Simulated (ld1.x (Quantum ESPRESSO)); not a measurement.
**Beryllium: generating and testing an RRKJ potential**

Task: generate the file, and judge it by its errors in other configurations, its logarithmic derivatives, its ghosts and its cutoff.

Method: ld1.x (Quantum ESPRESSO) 7.5, PBE, scalar-relativistic.

## (1) The design

The settings as typed:

- element: beryllium (Be, Z = 4)
- type: norm-conserving RRKJ (Kleinman–Bylander form)
- frozen core: none
- valence charge: 4
- reference configuration: 1s2 2s1 2p0 (charge +1)
- partial waves: 1s (bound): rc 0.30 bohr; 3d channel at 0.05 Ry: rc 2.75 bohr; 2p (bound, empty): rc 3.65 bohr
- occupied shells without a wave: 2s
- local potential: the p channel
- core correction: not asked for

## (2) The generation run

Input file Be.in:

```
 &input
   title='Be', zed=4., rel=1, dft='PBE', iswitch=3,
   config='[He] 2s1 2p0 3d-2',
   nld=3, rlderiv=3.95, eminld=-11.0, emaxld=5.0, deld=0.04
 /
 &inputp
   pseudotype=2, tm=.false., lloc=1,
   nlcc=.false.,
   file_pseudopw='Be.UPF', file_wfcaegen='ae.wfc', file_wfcncgen='nc.wfc', file_beta='beta', file_chi='chi'
 /
3
1S  1  0   2.00   0.00  0.30  0.30  0.0
3D  3  2  -2.00   0.05  2.75  2.75  0.0
2P  2  1   0.00   0.00  3.65  3.65  0.0
 &test
   configts(1)='1s2 2s1 2p0'
 /
```

Command:

```sh
ld1.x < Be.in > Be.out
```

The output, Be.out (without the banner and most projector matrices):

```text
     Program LD1 v.7.5
     --------------------------- All-electron run ----------------------------

     Be
     scalar relativistic calculation

     atomic number is  4.00
     dft =PBE   lsd =0 sic =0 latt =0  beta=0.20 tr2=1.0E-14
     Exchange-correlation= PBE
                           (   1   4   3   4   0   0   0)
     mesh =1041 r(mesh) = 100.85720 a.u. xmin = -7.00 dx = 0.01250
     1 Ry =  13.60569312 eV, c = 137.03599908

     n l     nl                  e(Ry)          e(Ha)          e(eV)
     1 0     1S 1( 2.00)        -8.6573        -4.3286      -117.7882
     2 0     2S 1( 1.00)        -1.0070        -0.5035       -13.7005
     2 1     2P 1( 0.00)        -0.7186        -0.3593        -9.7764

     final scf error:  3.8E-16 reached in  19 iterations

     Etot =     -28.563987 Ry,     -14.281994 Ha,    -388.632846 eV

     Ekin =      28.464209 Ry,      14.232105 Ha,     387.275299 eV
     Encl =     -63.660355 Ry,     -31.830177 Ha,    -866.143250 eV
     Eh   =      11.624218 Ry,       5.812109 Ha,     158.155546 eV
     Exc  =      -4.992060 Ry,      -2.496030 Ha,     -67.920442 eV

     normalization and overlap integrals

     s(1S/1S) =  1.000000  <r> =   0.4198  <r2> =    0.2403  r(max) =   0.2661
     s(2S/2S) =  1.000000  <r> =   2.2895  <r2> =    6.1753  r(max) =   1.8940
     s(2P/2P) =  1.000000  <r> =   2.3939  <r2> =    7.0048  r(max) =   1.8940

     ------------------------ End of All-electron run ------------------------

     --------------------- Generating NC pseudopotential ---------------------

      Generating local pot.: lloc=1, matching radius rcloc =   3.6500

      Wfc   1S  rcut= 0.298  Estimated cut-off energy=     1396.02 Ry
      This function has    0 nodes for 0 < r <    0.298

      Wfc   3D  rcut= 2.756  Estimated cut-off energy=       29.77 Ry
      This function has    0 nodes for 0 < r <    2.756

     ------------------- End of pseudopotential generation -------------------

     [... the all-electron block is printed once more ...]


     Computing logarithmic derivative in   3.93525

       Warning: n=1, l=0 expected 0 nodes, found 1
       Setting wfc to zero for this iteration
       (This warning will only be printed once per wavefunction)

     Computing logarithmic derivative in   3.93525
     Computing the partial wave expansion
     R is outside the sphere for l=    0 j= 0.00
       no projector for channel:   1
     R is outside the sphere for l=    2 j= 0.00

     ---------------------- Testing the pseudopotential ----------------------

     Be
     scalar relativistic calculation

     atomic number is  4.00   valence charge is  4.00
     dft =PBE   lsd =0 sic =0 latt =0  beta=0.20 tr2=1.0E-14
     mesh =1041 r(mesh) = 100.85720 xmin = -7.00 dx = 0.01250

     n l     nl             e AE (Ry)        e PS (Ry)    De AE-PS (Ry)
     1 0     1S   1( 2.00)       -8.65727       -8.65727        0.00000
     2 0     2S   1( 1.00)       -1.00697       -1.08701        0.08004  !
     2 1     2P   1( 0.00)       -0.71855       -0.71855        0.00000

     eps = 3.5E-16  iter = 14

     Etot =     -28.563987 Ry,     -14.281994 Ha,    -388.632846 eV
     Etotps =   -28.673942 Ry,     -14.336971 Ha,    -390.128854 eV

     Ekin =      27.660789 Ry,      13.830395 Ha,     376.344207 eV
     Encl =     -26.205242 Ry,     -13.102621 Ha,    -356.540476 eV
     Ehrt =      11.654354 Ry,       5.827177 Ha,     158.565565 eV
     Ecxc =      -4.980207 Ry,      -2.490103 Ha,     -67.759166 eV
     Epseu=     -36.803636 Ry,     -18.401818 Ha,    -500.738983 eV

     ---------------------- End of pseudopotential test ----------------------
```

Wall time 0.95 s (1 thread of Neoverse-V1, shared host). This counts the later configuration tests of the new file too.

Partial waves on a coarse radial grid (AE all-electron, PS pseudo):

| r (bohr) | 1s AE | 1s PS |
| --- | --- | --- |
| 0.182 | 1.3065 | 1.3208 |
| 0.365 | 1.3174 | 1.3174 |
| 0.548 | 1.0219 | 1.0219 |
| 0.730 | 0.7199 | 0.7199 |
| 0.912 | 0.4827 | 0.4827 |
| 1.095 | 0.3129 | 0.3129 |
| 1.277 | 0.1994 | 0.1994 |
| 1.460 | 0.1254 | 0.1254 |
| 1.642 | 0.0784 | 0.0784 |
| 1.825 | 0.0486 | 0.0486 |
| 2.007 | 0.0300 | 0.0300 |
| 2.190 | 0.0183 | 0.0183 |
| 2.372 | 0.0112 | 0.0112 |
| 2.555 | 0.0068 | 0.0068 |
| 2.738 | 0.0041 | 0.0041 |
| 2.920 | 0.0025 | 0.0025 |
| 3.102 | 0.0015 | 0.0015 |
| 3.285 | 0.0009 | 0.0009 |
| 3.468 | 0.0005 | 0.0005 |
| 3.650 | 0.0003 | 0.0003 |
| 3.832 | 0.0002 | 0.0002 |
| 4.015 | 0.0001 | 0.0001 |
| 4.198 | 0.0001 | 0.0001 |
| 4.380 | 0.0000 | 0.0000 |
| 4.562 | 0.0000 | 0.0000 |
| 4.745 | 0.0000 | 0.0000 |

## (3) Configuration tests

Input file Be.test.in:

```
 &input
   title='Be', zed=4., rel=1, dft='PBE', iswitch=2,
   config='[He] 2s1 2p0 3d-2'
 /
 &test
   file_pseudo='Be.UPF', nconf=8,
   configts(1)='1s2 2s1 2p0',
   configts(2)='1s2 2s2 2p0',
   configts(3)='1s2 2s0 2p0',
   configts(4)='1s2 2s1.5 2p0',
   configts(5)='1s1 2s2 2p0',
   configts(6)='1s2 2s0 2p1',
   configts(7)='1s2 2s0 2p2',
   configts(8)='1s2 2s1 2p1'
 /
```

Command:

```sh
ld1.x < Be.test.in > Be.test.out
```

Be.test.out, the pseudopotential blocks, each with the warnings that came before it:

```text
     Warning: n=1, l=0 expected 0 nodes, found 1
     ---------------------- Testing the pseudopotential ----------------------

     Be
     scalar relativistic calculation

     atomic number is  4.00   valence charge is  4.00
     dft =PBE   lsd =0 sic =0 latt =0  beta=0.20 tr2=1.0E-14
     mesh =1041 r(mesh) = 100.85720 xmin = -7.00 dx = 0.01250

     n l     nl             e AE (Ry)        e PS (Ry)    De AE-PS (Ry)
     1 0     1S   1( 2.00)       -8.65727       -8.65727       -0.00000
     2 0     2S   1( 1.00)       -1.00697       -1.08701        0.08004  !
     2 1     2P   1( 0.00)       -0.71855       -0.71855        0.00000

     eps = 4.0E-15  iter = 11

     Etot =     -28.563987 Ry,     -14.281994 Ha,    -388.632847 eV
     Etotps =   -28.673942 Ry,     -14.336971 Ha,    -390.128851 eV

     Ekin =      27.660789 Ry,      13.830395 Ha,     376.344210 eV
     Encl =     -26.205242 Ry,     -13.102621 Ha,    -356.540475 eV
     Ehrt =      11.654354 Ry,       5.827177 Ha,     158.565565 eV
     Ecxc =      -4.980207 Ry,      -2.490103 Ha,     -67.759166 eV
     Epseu=     -36.803636 Ry,     -18.401818 Ha,    -500.738983 eV

     ---------------------- End of pseudopotential test ----------------------

     ---------------------- Testing the pseudopotential ----------------------

     Be
     [...]
     n l     nl             e AE (Ry)        e PS (Ry)    De AE-PS (Ry)
     1 0     1S   1( 2.00)       -7.80651       -7.75100       -0.05551  !
     2 0     2S   1( 2.00)       -0.41231       -0.45234        0.04003  !
     2 1     2P   1( 0.00)       -0.14836       -0.13232       -0.01604  !

     eps = 1.3E-15  iter = 14

     Etot =     -29.265949 Ry,     -14.632974 Ha,    -398.183519 eV
     Etotps =   -29.436641 Ry,     -14.718320 Ha,    -400.505900 eV
     dEtot_ae =      -0.701961 Ry
     dEtot_ps =      -0.762699 Ry,   Delta E=       0.060738 Ry

     [...]
     ---------------------- End of pseudopotential test ----------------------

     Warning: n=2, l=0 expected 1 nodes, found 2
     ---------------------- Testing the pseudopotential ----------------------

     Be
     [...]
     n l     nl             e AE (Ry)        e PS (Ry)    De AE-PS (Ry)
     1 0     1S   1( 2.00)       -9.72259       -9.74262        0.02003  !
     2 0     2S   1( 0.00)       -1.53571       -1.62984        0.09413  !
     2 1     2P   1( 0.00)       -1.27415       -1.24629       -0.02786  !

     eps = 1.9E-15  iter =  9

     Etot =     -27.244797 Ry,     -13.622399 Ha,    -370.684352 eV
     Etotps =   -27.264142 Ry,     -13.632071 Ha,    -370.947545 eV
     dEtot_ae =       1.319190 Ry
     dEtot_ps =       1.409800 Ry,   Delta E=      -0.090610 Ry

     [...]
     ---------------------- End of pseudopotential test ----------------------

     ---------------------- Testing the pseudopotential ----------------------

     Be
     [...]
     n l     nl             e AE (Ry)        e PS (Ry)    De AE-PS (Ry)
     1 0     1S   1( 2.00)       -8.20191       -8.17618       -0.02573  !
     2 0     2S   1( 1.50)       -0.69809       -0.75916        0.06107  !
     2 1     2P   1( 0.00)       -0.41669       -0.40946       -0.00724  !

     eps = 1.1E-16  iter = 14

     Etot =     -28.989532 Ry,     -14.494766 Ha,    -394.422676 eV
     Etotps =   -29.134931 Ry,     -14.567466 Ha,    -396.400931 eV
     dEtot_ae =      -0.425545 Ry
     dEtot_ps =      -0.460989 Ry,   Delta E=       0.035445 Ry

     [...]
     ---------------------- End of pseudopotential test ----------------------

     ---------------------- Testing the pseudopotential ----------------------

     Be
     [...]
     n l     nl             e AE (Ry)        e PS (Ry)    De AE-PS (Ry)
     1 0     1S   1( 1.00)      -11.12149      -11.24300        0.12151  !
     2 0     2S   1( 2.00)       -1.32596       -1.40542        0.07945  !
     2 1     2P   1( 0.00)       -1.03401       -0.97187       -0.06215  !

     eps = 6.2E-16  iter = 13

     Etot =     -19.837384 Ry,      -9.918692 Ha,    -269.901353 eV
     Etotps =   -19.974498 Ry,      -9.987249 Ha,    -271.766892 eV
     dEtot_ae =       8.726604 Ry
     dEtot_ps =       8.699444 Ry,   Delta E=       0.027160 Ry

     [...]
     ---------------------- End of pseudopotential test ----------------------

     ---------------------- Testing the pseudopotential ----------------------

     Be
     [...]
     n l     nl             e AE (Ry)        e PS (Ry)    De AE-PS (Ry)
     1 0     1S   1( 2.00)       -8.69537       -8.76708        0.07171  !
     2 0     2S   1( 0.00)       -1.01051       -1.11367        0.10317  !
     2 1     2P   1( 1.00)       -0.72432       -0.74577        0.02145  !

     eps = 5.8E-15  iter = 15

     Etot =     -28.276661 Ry,     -14.138331 Ha,    -384.723579 eV
     Etotps =   -28.305700 Ry,     -14.152850 Ha,    -385.118663 eV
     dEtot_ae =       0.287326 Ry
     dEtot_ps =       0.368242 Ry,   Delta E=      -0.080916 Ry

     [...]
     ---------------------- End of pseudopotential test ----------------------

     ---------------------- Testing the pseudopotential ----------------------

     Be
     [...]
     n l     nl             e AE (Ry)        e PS (Ry)    De AE-PS (Ry)
     1 0     1S   1( 2.00)       -8.00017       -8.05495        0.05478  !
     2 0     2S   1( 0.00)       -0.48384       -0.56198        0.07814  !
     2 1     2P   1( 2.00)       -0.21601       -0.22707        0.01107  !

     eps = 9.6E-15  iter = 23

     Etot =     -28.732990 Ry,     -14.366495 Ha,    -390.932239 eV
     Etotps =   -28.779200 Ry,     -14.389600 Ha,    -391.560963 eV
     dEtot_ae =      -0.169002 Ry
     dEtot_ps =      -0.105258 Ry,   Delta E=      -0.063744 Ry

     [...]
     ---------------------- End of pseudopotential test ----------------------

     ---------------------- Testing the pseudopotential ----------------------

     Be
     [...]
     n l     nl             e AE (Ry)        e PS (Ry)    De AE-PS (Ry)
     1 0     1S   1( 2.00)       -7.91087       -7.91351        0.00264
     2 0     2S   1( 1.00)       -0.45311       -0.51547        0.06236  !
     2 1     2P   1( 1.00)       -0.18631       -0.18606       -0.00025

     eps = 6.5E-15  iter = 17

     Etot =     -29.000445 Ry,     -14.500222 Ha,    -394.571149 eV
     Etotps =   -29.111635 Ry,     -14.555818 Ha,    -396.083974 eV
     dEtot_ae =      -0.436457 Ry
     dEtot_ps =      -0.437693 Ry,   Delta E=       0.001236 Ry

     [...]
     ---------------------- End of pseudopotential test ----------------------
```

Energies count from the reference configuration 1s2 2s1 2p0; the error is all-electron less pseudo. A star marks tests that logged a warning.

| valence configuration | charge | ΔE all-electron (eV) | error AE − PS (meV) |
| --- | --- | --- | --- |
| 1s2 2s2 2p0 | 0 | -9.551 | +826 |
| 1s2 2s0 2p0 * | +2 | 17.948 | -1233 |
| 1s2 2s1.5 2p0 | +0.5 | -5.790 | +482 |
| 1s1 2s2 2p0 | +1 | 118.731 | +370 |
| 1s2 2s0 2p1 | +1 | 3.909 | -1101 |
| 1s2 2s0 2p2 | 0 | -2.299 | -867 |
| 1s2 2s1 2p1 | 0 | -5.938 | +17 |

## (4) Scattering by logarithmic derivatives

Taken from the files of the generation run. The phase is arctan(r·u′/u) with u = r·R, unwrapped, with energies in Ry. A pole is an energy at which the radial function vanishes at the test radius. The pseudo phase is shifted by a multiple of π to meet the all-electron one at the reference energy. Levels narrower than the energy grid can be missing from the poles. The last column is the largest difference on the grid between −1 and +1 Ry.

| channel | radius (bohr) | reference (Ry) | poles AE | poles PS | window around the reference with phases within 0.05 rad (Ry) | largest difference near zero (rad) |
| --- | --- | --- | --- | --- | --- | --- |
| s | 3.94 | -8.66 | -0.87, 1.63 | -0.97, 1.76 | below -1.4 | 0.148 |
| p | 3.94 | -0.72 | -0.56, 1.54, 4.95 | -0.56, 1.92 | below -0.1 | 0.695 |
| d | 3.94 | 0.05 | 0.75, 3.58 | 0.49, 1.79 | below 0.3 | 2.801 |

Phases (rad) along the scan:

| E (Ry) | d AE | d PS | s AE | s PS |
| --- | --- | --- | --- | --- |
| -11.00 | 1.493 | 1.493 | 1.492 | 1.492 |
| -10.52 | 1.491 | 1.491 | 1.490 | 1.490 |
| -10.04 | 1.489 | 1.489 | 1.488 | 1.488 |
| -9.56 | 1.487 | 1.487 | 1.485 | 1.485 |
| -9.08 | 1.485 | 1.485 | 1.483 | 1.483 |
| -8.60 | 1.483 | 1.483 | 1.480 | 1.480 |
| -8.12 | 1.480 | 1.480 | 1.477 | 1.477 |
| -7.64 | 1.477 | 1.477 | 1.474 | 1.474 |
| -7.16 | 1.474 | 1.474 | 1.471 | 1.471 |
| -6.68 | 1.470 | 1.470 | 1.467 | 1.467 |
| -6.20 | 1.466 | 1.466 | 1.462 | 1.462 |
| -5.72 | 1.462 | 1.462 | 1.457 | 1.457 |
| -5.24 | 1.457 | 1.456 | 1.451 | 1.451 |
| -4.76 | 1.451 | 1.450 | 1.444 | 1.444 |
| -4.28 | 1.444 | 1.443 | 1.436 | 1.436 |
| -3.80 | 1.435 | 1.435 | 1.425 | 1.425 |
| -3.32 | 1.425 | 1.424 | 1.412 | 1.412 |
| -2.84 | 1.412 | 1.411 | 1.394 | 1.394 |
| -2.36 | 1.395 | 1.393 | 1.367 | 1.368 |
| -1.88 | 1.370 | 1.367 | 1.319 | 1.320 |
| -1.40 | 1.332 | 1.327 | 1.176 | 1.157 |
| -0.92 | 1.259 | 1.250 | -1.489 | -1.637 |
| -0.44 | 1.052 | 1.033 | -1.837 | -1.885 |
| 0.04 | -0.509 | -0.509 | -2.274 | -2.347 |
| 0.52 | -1.463 | -1.620 | -4.111 | -4.085 |
| 1.00 | -1.654 | -4.454 | -4.560 | -4.537 |
| 1.48 | -1.847 | -4.661 | -4.686 | -4.666 |
| 1.96 | -2.963 | -4.735 | -4.763 | -4.740 |
| 2.44 | -4.427 | -4.789 | -4.846 | -4.808 |
| 2.92 | -4.613 | -4.845 | -5.014 | -4.911 |
| 3.40 | -4.690 | -4.928 | -6.197 | -5.253 |
| 3.88 | -4.745 | -5.114 | -7.554 | -7.218 |
| 4.36 | -4.804 | -5.978 | -7.728 | -7.655 |
| 4.84 | -4.906 | -7.358 | -7.796 | -7.759 |

## (5) Cutoff and ghost test in a Bessel basis

A separate test, outside the generator: the pseudo-atom's Hamiltonian at the reference potential is diagonalised in spherical Bessel functions j_l(qr) that vanish at 20 bohr, with q² up to the cutoff.

Even at 400 Ry an occupied level stays 83 mRy from its reference, so no cutoffs are read. The ghost test is not conclusive.

## (6) Outcome

```
                                                quantity                                                       value
                                                 cutoffs                                              not determined
                                            bound ghosts                                              not determined
                       largest miss of a reference level                                               1089 meV (2s)
                            largest test error (AE − PS)  -1233 meV, for 1s2 2s0 2p0 (one of 2 tests with a warning)
largest phase difference near zero energy, channels read                                                   2.801 rad
```

**Reading.** Already in the reference configuration the 2s level is off by 1089 meV; it has no partial wave or projector of its own. By total energies transferability is poor: the largest error is 1233 meV on 17.9 eV, for 1s2 2s0 2p0. Even at 400 Ry an occupied level stays 83 mRy from its reference, so no cutoffs are read. Ghosts could not be judged. Near zero energy the largest phase difference among the channels read is 2.80 rad, in the d channel. In the d channel the atom's pole at 3.58 Ry sits lower, at 1.79 Ry, in the pseudo curve.
